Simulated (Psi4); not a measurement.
# TeCl2 (SMILES Cl[Te]Cl): PBE/def2-SVP (core potential)

What is the vertical ionisation energy of TeCl2 at PBE/def2-SVP (core potential)? 

The calculation is run with Psi4 1.11.

### 1 The molecule

The species is TeCl2 (3 atoms), meant as a singlet with charge 0. As SMILES, `Cl[Te]Cl`. Geometry: a GFN2-xTB relaxation, a rough one for these elements and not checked as a minimum.

Bond lengths: Te1–Cl2 2.328 Å, Te1–Cl3 2.328 Å. Angles: Cl2–Te1–Cl3 96.2°.

### 2 Energy and gradient at PBE/def2-SVP (core potential)

File job.dat:

```
memory 1.6 GB

molecule geom {
  0 1
  Te     0.005130    -0.007280    -1.036280
  Cl     1.730460    -0.018030     0.526920
  Cl    -1.735590     0.025320     0.509370
  symmetry c1
}

set globals {
  basis                def2-SVP
  puream               true
  e_convergence        1e-09
  d_convergence        1e-08
  scf_type             pk
  dft_radial_points    99
  dft_spherical_points 590
}

gradient('pbe')
```

Launch:

```
$ psi4 -i job.dat -o job.out -n 1
```

job.out, shortened:

```text
[...]
    !!!  WARNING: ECP capability is in beta. Please check occupations closely.  !!!
[...]
  Running in c1 symmetry.
[...]
  Nuclear repulsion =  229.590786711664407
[...]
  Multiplicity = 1
[...]
  Nalpha       = 29
  Nbeta        = 29
[...]
    Number of basis functions: 62
[...]
   @RKS iter   1: -1187.63424570731877   -1.77220e+00   7.47745e-03 ADIIS/DIIS
[...]
   @RKS iter  11: -1187.76771825492665   -6.82121e-13   6.91178e-09 DIIS
[...]
    Orbital Energies [Eh]
    ---------------------
    Doubly Occupied:
       1A   -100.649769     2A   -100.649755     3A     -9.185256
       4A     -9.185249     5A     -7.016382     6A     -7.016375
       7A     -7.006163     8A     -7.006146     9A     -7.003984
      10A     -7.003977    11A     -6.101188    12A     -4.283573
      13A     -4.280204    14A     -4.258303    15A     -1.570771
      16A     -1.569180    17A     -1.551267    18A     -1.548559
      19A     -1.543913    20A     -0.778668    21A     -0.745340
      22A     -0.578078    23A     -0.386242    24A     -0.357379
      25A     -0.318659    26A     -0.297555    27A     -0.287627
      28A     -0.284199    29A     -0.194020
[...]
  @RKS Final Energy: -1187.76771825492665
   => Energetics <=
    Nuclear Repulsion Energy =            229.5907867116644070
    One-Electron Energy =               -2195.2390054163388413
    Two-Electron Energy =                 854.7970957934622902
    DFT Exchange-Correlation Energy =     -76.9165953437143486
    Empirical Dispersion Energy =           0.0000000000000000
    VV10 Nonlocal Energy =                  0.0000000000000000
    Total Energy =                      -1187.7677182549266490
[...]
 Multipole Moments:
 ------------------------------------------------------------------------------------
     Multipole            Electronic (a.u.)      Nuclear  (a.u.)        Total (a.u.)
 ------------------------------------------------------------------------------------
 L = 1.  Multiply by 2.5417464519 to convert [e a0] to [Debye]
 Dipole X            :         -0.2066407            0.2027822           -0.0038585
 Dipole Y            :        -41.0302472           40.2504090           -0.7798381
 Dipole Z            :         -0.0000001            0.0000000           -0.0000001
 Magnitude           :                                                    0.7798477
[...]
  -Total Gradient:
     Atom            X                  Y                   Z
    ------   -----------------  -----------------  -----------------
       1        0.000108224722     0.018803659754    -0.000000000836
       2        0.015633495278    -0.009456247974     0.000000000486
       3       -0.015741554331    -0.009309517097     0.000000000351
[...]
```

It took 14 s on 1 thread of Intel Xeon Platinum 8259CL at 2.50GHz (Skylake/Cascade Lake), shared host; peak memory 0.45 GiB.

### 3 The doublet cation: a single-point energy at UPBE/def2-SVP (core potential)

File calc.dat:

```
memory 1.6 GB

molecule system {
  1 2
  Te     0.00969430    -0.01375721    -1.95828539
  Cl     3.27009547    -0.03407176     0.99573449
  Cl    -3.27978976     0.04784787     0.96256980
  units bohr
  symmetry c1
  no_reorient
  no_com
}

set globals {
  reference uks
  puream true
  e_convergence 1e-09
  d_convergence 1e-08
  scf_type pk
  dft_radial_points 99
  dft_spherical_points 590
  maxiter 200
}

e_tot, wfn = energy("pbe/def2-SVP", return_wfn=True)
oeprop(wfn, "MAYER_INDICES", "QUADRUPOLE", "MULLIKEN_CHARGES", title="PBE")
print_variables()
```

Launch:

```
$ psi4 -n 1 calc.dat calc.out
```

calc.out, shortened:

```text
[...]
    !!!  WARNING: ECP capability is in beta. Please check occupations closely.  !!!
[...]
  Running in c1 symmetry.
[...]
  Nuclear repulsion =  229.590786801263022
[...]
  Multiplicity = 2
[...]
  Nalpha       = 29
  Nbeta        = 28
[...]
    Number of basis functions: 62
[...]
   @UKS iter   1: -1187.36915791432216   -1.48021e+00   6.01390e-03 ADIIS/DIIS
[...]
   @UKS iter  13: -1187.45733579944704    0.00000e+00   2.70674e-09 DIIS
[...]
   @S^2 Observed:                7.512245283E-01
[...]
  @UKS Final Energy: -1187.45733579944704
   => Energetics <=
    Nuclear Repulsion Energy =            229.5907868012630217
    One-Electron Energy =               -2180.7316414495171557
    Two-Electron Energy =                 840.2618087709889778
    DFT Exchange-Correlation Energy =     -76.5782899221820657
    Empirical Dispersion Energy =           0.0000000000000000
    VV10 Nonlocal Energy =                  0.0000000000000000
    Total Energy =                      -1187.4573357994470371
[...]
 Multipole Moments:
 ------------------------------------------------------------------------------------
     Multipole            Electronic (a.u.)      Nuclear  (a.u.)        Total (a.u.)
 ------------------------------------------------------------------------------------
 L = 1.  Multiply by 2.5417464519 to convert [e a0] to [Debye]
 Dipole X            :         -0.0603514            0.0678603            0.0075089
 Dipole Y            :          0.0852458           -0.0959792           -0.0107334
 Dipole Z            :         12.1795298          -13.7076764           -1.5281467
 Magnitude           :                                                    1.5282028
 L = 2.  Multiply by 1.3450342976 to convert [e a0^2] to [Debye ang]
 Quadrupole XX       :       -394.4678533          364.6615248          -29.8063285
 Quadrupole XY       :          4.5062765           -4.5651315           -0.0588550
[...]
  Mulliken Charges: (a.u.)
   Center  Symbol    Alpha    Beta     Spin     Total
       1    TE    11.88769 11.17375  0.71394  0.93856
       2    CL     8.55616  8.41313  0.14303  0.03071
       3    CL     8.55615  8.41312  0.14303  0.03073
   Total alpha = 29.00000, Total beta = 28.00000, Total charge =  1.00000
  Mayer Bond Indices:
  Total Bond Index:
  Irrep: 1 Size: 3 x 3
[...]
```

It took 12 s on 1 thread of Intel Xeon Platinum 8259CL at 2.50GHz (Skylake/Cascade Lake), shared host; peak memory 0.46 GiB.

### 4 Results

At PBE/def2-SVP (core potential):

```
                                          quantity           value
                       singlet TeCl2: total energy  -1187.76772 Eh
                      singlet TeCl2: dipole moment          1.98 D
                        singlet TeCl2: HOMO energy        -5.28 eV
                        singlet TeCl2: LUMO energy        -3.41 eV
                      singlet TeCl2: HOMO–LUMO gap         1.87 eV
           singlet TeCl2: largest force on an atom      0.967 eV/Å
                      doublet cation: total energy  -1187.45734 Eh
doublet cation: HOMO energy (highest over α and β)       -12.43 eV
 doublet cation: LUMO energy (lowest over α and β)       -11.59 eV
                              doublet cation: ⟨S²⟩           0.751
vertical ionisation energy (to the doublet cation)        8.446 eV
```

What this shows: Removing an electron at fixed nuclei costs 8.45 eV (815 kJ/mol). The largest force (singlet TeCl2) is 0.97 eV/Å: the shape isn't a stationary point for this species at this level. The negative HOMO energy of the first species, 5.28 eV, lies 3.17 eV below that difference.
